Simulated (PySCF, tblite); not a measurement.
# C₇H₁₂O₂S: geometry, infrared bands and NMR shifts

Wanted: the infrared bands and NMR shifts of C₇H₁₂O₂S (`C[C@]1(C(=O)O)C[C@@H](CS)C1`), by calculation.

Programs: tblite 0.8.0 and PySCF 2.14.0, with density-fitted response routines of our own. Each step states its level of theory. These are calculated values for one molecule in the gas phase, unless marked as measured. Atoms count from 0, in the outputs and in this text.

**1. The molecule as given**

22 atoms, charge 0, multiplicity 1; geometry from: force field or distance geometry start.

Bonds of the start (Å): C0–C1 1.50, C1–C2 1.47, C2–O3 1.26, C2–O4 1.40, C1–C5 1.49, C5–C6 1.52, C6–C7 1.52, C7–S8 1.82, C6–C9 1.53, C9–C1 1.52, C0–H10 1.09, C0–H11 1.14, C0–H12 1.11, O4–H13 1.03, C5–H14 1.12, C5–H15 1.08, C6–H16 1.09, C7–H17 1.12, C7–H18 1.12, S8–H19 1.41, C9–H20 1.12, C9–H21 1.11.

**2. Optimising the geometry with GFN2-xTB**

The job: settings as JSON, then the geometry in Å.

```
{"job": {"kind": "relax", "xc": "GFN2-xTB", "basis": "xTB"}, "charge": 0, "multiplicity": 1}
C     -1.965000    -1.319000     0.117200
C     -0.951000    -0.212300     0.105500
C     -1.547000     1.115200     0.289700
O     -1.188700     1.795300     1.286700
O     -2.493600     1.605700    -0.620700
C      0.080600    -0.236900    -0.968600
C      1.163600    -0.629500     0.019100
C      2.242400     0.436500     0.052800
S      2.949600     0.572700    -1.616600
C      0.141100    -0.450700     1.141100
H     -1.543600    -2.272500     0.432800
H     -2.770100    -0.964700     0.841500
H     -2.459600    -1.419600    -0.872700
H     -2.890300     2.543500    -0.475300
H      0.288600     0.776300    -1.385900
H     -0.028100    -0.971400    -1.751900
H      1.536400    -1.650000    -0.065700
H      1.738500     1.405200     0.303500
H      3.032600     0.204700     0.815700
H      4.355600     0.547500    -1.542000
H      0.325500     0.490000     1.713800
H     -0.027800    -1.346500     1.778300
```

Launch:

```console
$ OMP_NUM_THREADS=1 python probes_run.py task.json out
```

One launch serves the whole session: the jobs run in the order shown.

**Question.** This job is followed by: GFN2-xTB harmonic vibrations, gas phase; GIAO PBE0/pcSseg-1 NMR shielding, non-relativistic, gas phase. Predict these results of the whole session: strongest single infrared mode (GFN2-xTB); zero-point energy (GFN2-xTB); ¹³C shifts against TMS (PBE0/pcSseg-1, means over atoms taken as alike); ¹H shifts against TMS (PBE0/pcSseg-1, means over atoms taken as alike); ¹⁷O shifts against H2O (PBE0/pcSseg-1); ³³S shifts against CS2 (PBE0/pcSseg-1).

As calculated:

| quantity | value |
| --- | --- |
| strongest single infrared mode (GFN2-xTB) | 1781 cm⁻¹, 407 km/mol |
| zero-point energy (GFN2-xTB) | 111.2 kcal/mol |
| ¹³C shifts against TMS (PBE0/pcSseg-1, means over atoms taken as alike) | 184.2, 38.6, 37.8, 36.6, 33.0, 27.2 ppm |
| ¹H shifts against TMS (PBE0/pcSseg-1, means over atoms taken as alike) | 6.02, 2.68, 2.48, 1.99, 1.72, 1.49, 0.91 ppm |
| ¹⁷O shifts against H2O (PBE0/pcSseg-1) | 429.6, 200.7 ppm |
| ³³S shifts against CS2 (PBE0/pcSseg-1) | -100 ppm |

In words: The optimisation took 125 steps and gained 1.200 eV; among the close pairs (by a distance rule), S8–H19 changed most, from 1.408 to 1.332 Å. No mode is imaginary among the 60: a minimum at this level. The strongest single mode, at 1781 cm⁻¹, moves mainly C2 and O3. Unscaled tight-binding wavenumbers are off by several per cent, some by more. Its intensities can rank the bands wrongly. At PBE0/pcSseg-1: Shielding is most anisotropic at O3 (span 612 ppm, paramagnetic term -497 ppm).

Wall time with 22 atoms in the input: PBE0/pcSseg-1 NMR shielding in PySCF, 52 s, on one thread of Arm Neoverse V1. Time covers all that its run computed. The hosts were shared with other jobs, which can slow a run.
